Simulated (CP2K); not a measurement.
# C2H3BBr2 (SMILES BrB1CC1Br) at GFN0-xTB

What is the vertical singlet–triplet gap of C2H3BBr2 at GFN0-xTB? 

The calculation is run with CP2K 2026.2.

1 further run of the same task is left out (it didn't finish).

## (1) The structure to begin with

C2H3BBr2: 8 atoms, total charge 0, spin state singlet. As SMILES, `BrB1CC1Br`. Geometry: a rough force-field guess.

Bond lengths: Br1–B2 1.958 Å, B2–C3 1.584 Å, B2–C4 1.667 Å, C3–C4 1.426 Å, C4–Br5 1.932 Å, C3–H6 1.117 Å, C3–H7 1.134 Å, C4–H8 1.102 Å. Some angles: Br1–B2–C3 152.4°, Br1–B2–C4 155.6°, C3–B2–C4 52.0°, B2–C3–C4 67.0°, B2–C4–C3 61.0°, B2–C4–Br5 110.4°, C3–C4–Br5 117.0°, B2–C3–H6 114.2°, B2–C3–H7 115.8°, C4–C3–H6 115.9°.

## (2) Energy and forces at GFN0-xTB

File calc.inp:

```
&GLOBAL
  PROJECT calc
  RUN_TYPE ENERGY_FORCE
  PRINT_LEVEL MEDIUM
&END GLOBAL

&FORCE_EVAL
  METHOD Quickstep
  &DFT
    CHARGE 0
    MULTIPLICITY 1
    # Quickstep
    &QS
      METHOD XTB
      EPS_DEFAULT 1.0E-10
      &XTB
        GFN_TYPE 0
        CHECK_ATOMIC_CHARGES F
      &END XTB
    &END QS
    &POISSON
      PERIODIC NONE
      POISSON_SOLVER ANALYTIC
    &END POISSON
    # SCF settings
    &SCF
      SCF_GUESS ATOMIC
      EPS_SCF 1.0E-07
      MAX_SCF 150
      ADDED_MOS 2
      &DIAGONALIZATION
        ALGORITHM STANDARD
      &END DIAGONALIZATION
      &MIXING
        METHOD DIRECT_P_MIXING
        ALPHA 0.4
      &END MIXING
    &END SCF
    &PRINT
      &MOMENTS
        PERIODIC F
        REFERENCE COM
        MAX_MOMENT 1
      &END MOMENTS
      &MO ON
        ENERGIES T
        OCCUPATION_NUMBERS T
        NDIGITS 6
        &EACH
          QS_SCF 0
        &END EACH
        ADD_LAST NUMERIC
      &END MO
      &HIRSHFELD OFF
      &END HIRSHFELD
    &END PRINT
  &END DFT
  &SUBSYS
    # box in angstrom
    &CELL
      ABC [angstrom] 19.9 18.6 18.9
      PERIODIC NONE
    &END CELL
    &COORD
      Br     8.005750     8.676650    10.890000
      B      9.818450     8.867250    10.174400
      C     11.385150     9.024350    10.343800
      C     10.977950     8.946050     8.979500
      Br    10.835250    10.611650     8.010000
      H     11.894250     8.118250    10.753500
      H     11.742150    10.031550    10.723000
      H     11.090350     7.988350     8.446800
    &END COORD
  &END SUBSYS
  # extra output
  &PRINT
    &FORCES ON
    &END FORCES
  &END PRINT
&END FORCE_EVAL
```

Started as:

```
$ OMP_NUM_THREADS=1 cp2k.psmp calc.inp > calc.out
```

The log of the run, shortened:

```text
CP2K| version string:                                       CP2K version 2026.2
[...]
 GLOBAL| Method name                                                        CP2K
[...]
 GLOBAL| Run type                                                   ENERGY_FORCE
[...]
                             - Atoms:                                          8
[...]
                             - Spherical basis functions:                     36
[...]
 Number of electrons:                                                         28
[...]
 TB_DIPOLE| Moment [Debye]         -0.93474084      -1.45636939       1.53540347
 TB_DIPOLE| Derivative [a.u.]       0.00000000       0.00000000       0.00000000
[...]
 ENERGY| Total FORCE_EVAL ( QS ) energy [hartree]            -14.459212415139106
 FORCES| Atomic forces [hartree/bohr]
 FORCES|   Atom     x               y               z               |f|
 FORCES|      1  3.43824881E-02  3.73990735E-03 -1.49750790E-02   3.76881332E-02
 FORCES|      2  3.00841841E-02 -4.53011829E-04 -1.57886621E-02   3.39785992E-02
 FORCES|      3 -1.40343224E-04  4.64008938E-03  9.14388078E-02   9.15565710E-02
 FORCES|      4 -7.49161821E-02 -1.66529342E-02 -3.72664249E-02   8.53143656E-02
 FORCES|      5  5.84203315E-03 -6.05286389E-04 -9.53263850E-03   1.11967370E-02
 FORCES|      6 -2.34464555E-04  2.17328793E-02 -5.83901947E-03   2.25048254E-02
 FORCES|      7 -1.35872152E-03 -2.94148271E-02 -8.49821171E-03   3.06479653E-02
 FORCES|      8  6.34100600E-03  1.70131835E-02  4.61227936E-04   1.81623099E-02
 FORCES| Sum     1.12757026E-16  5.20417043E-17  1.54227759E-16
 FORCES| Total atomic force                                       1.98011837E-16
[...]
```

It took 0.2 s on 1 thread of Arm Neoverse V2, shared host.

## (3) The triplet at the same level

File run.inp:

```
&GLOBAL
  PROJECT run
  RUN_TYPE ENERGY_FORCE
  PRINT_LEVEL MEDIUM
&END

&FORCE_EVAL
  METHOD Quickstep
  &DFT
    MULTIPLICITY 3
    UKS T
    &QS
      METHOD XTB
      EPS_DEFAULT 1.0E-10
      &XTB
        GFN_TYPE 0
        CHECK_ATOMIC_CHARGES F
      &END
    &END
    &POISSON
      PERIODIC NONE
      POISSON_SOLVER ANALYTIC
    &END
    &SCF
      SCF_GUESS ATOMIC
      EPS_SCF 1.0E-07
      MAX_SCF 150
      ADDED_MOS 8
      &DIAGONALIZATION
        ALGORITHM STANDARD
      &END
      &MIXING
        METHOD DIRECT_P_MIXING
        ALPHA 0.4
      &END
    &END
    &PRINT
      &MOMENTS
        PERIODIC F
        REFERENCE COM
        MAX_MOMENT 1
      &END
      &MO ON
        ENERGIES T
        OCCUPATION_NUMBERS T
        NDIGITS 6
        &EACH
          QS_SCF 0
        &END
        ADD_LAST NUMERIC
      &END
      &HIRSHFELD OFF
      &END
    &END
  &END
  &SUBSYS
    &CELL
      ABC 19.9 18.6 18.9
      PERIODIC NONE
    &END
    &COORD
      Br     8.005750     8.676650    10.890000
      B      9.818450     8.867250    10.174400
      C     11.385150     9.024350    10.343800
      C     10.977950     8.946050     8.979500
      Br    10.835250    10.611650     8.010000
      H     11.894250     8.118250    10.753500
      H     11.742150    10.031550    10.723000
      H     11.090350     7.988350     8.446800
    &END
  &END
  &PRINT
    &FORCES ON
    &END
  &END
&END
```

Started as:

```
$ OMP_NUM_THREADS=1 cp2k.psmp run.inp > run.out
```

The log of the run, shortened:

```text
CP2K| version string:                                       CP2K version 2026.2
[...]
 GLOBAL| Method name                                                        CP2K
[...]
 GLOBAL| Run type                                                   ENERGY_FORCE
[...]
                             - Atoms:                                          8
[...]
                             - Spherical basis functions:                     36
[...]
 Number of electrons:                                                         15
[...]
 TB_DIPOLE| Moment [Debye]         -0.23244709      -2.95362955       2.90884600
 TB_DIPOLE| Derivative [a.u.]       0.00000000       0.00000000       0.00000000
[...]
 ENERGY| Total FORCE_EVAL ( QS ) energy [hartree]            -14.358044774289453
 FORCES| Atomic forces [hartree/bohr]
 FORCES|   Atom     x               y               z               |f|
 FORCES|      1  3.77962814E-02  5.24939498E-03 -1.66159906E-02   4.16197811E-02
 FORCES|      2 -6.49054003E-03 -1.35012503E-02 -1.39745565E-03   1.50453897E-02
 FORCES|      3  1.24798078E-02 -1.38387349E-03  4.14590133E-02   4.33187083E-02
 FORCES|      4 -3.44438122E-02 -4.78310021E-02  1.84630527E-02   6.17662146E-02
 FORCES|      5  1.18208134E-03  4.54141127E-02 -3.77780045E-02   5.90848252E-02
 FORCES|      6 -3.69610068E-03  2.01731659E-02  8.80283999E-04   2.05278514E-02
 FORCES|      7 -4.03981449E-03 -2.44871045E-02 -8.13680212E-03   2.61179237E-02
 FORCES|      8 -2.78790319E-03  1.63665569E-02  3.12590287E-03   1.68940184E-02
 FORCES| Sum    -9.88792381E-17  1.45716772E-16  1.24900090E-16
 FORCES| Total atomic force                                       2.15894682E-16
[...]
```

It took 0.22 s on 1 thread of Arm Neoverse V2, shared host.

## (4) Outcome

Level: GFN0-xTB.

| quantity | value |
| --- | --- |
| singlet: total energy | -14.45921 Eh |
| singlet: dipole moment (from atomic charges alone) | 2.31 D |
| singlet: HOMO energy | -9.93 eV |
| singlet: LUMO energy | -7.18 eV |
| singlet: HOMO–LUMO gap | 2.75 eV |
| singlet: dispersion energy | -5.91 kJ/mol |
| singlet: largest force on an atom | 4.708 eV/Å |
| triplet: total energy | -14.35804 Eh |
| triplet: dipole moment (from atomic charges alone) | 4.15 D |
| triplet: HOMO energy (highest over α and β) | -7.18 eV |
| triplet: dispersion energy | -5.91 kJ/mol |
| triplet: largest force on an atom | 3.176 eV/Å |
| vertical energy of the triplet above the singlet | 2.753 eV |

The method runs without spin polarisation, so open shells lack the exchange term that lowers high spin: such gaps come out too high and can have the wrong sign. The largest force (singlet) is 4.71 eV/Å: the shape isn't a stationary point for this species at this level. At this shape the triplet lies 2.75 eV (63 kcal/mol) above the singlet. The dipole (singlet) comes from point charges on the atoms alone, without atomic dipoles, so it is partial. The dipole (triplet) comes from point charges on the atoms alone, without atomic dipoles, so it is partial.
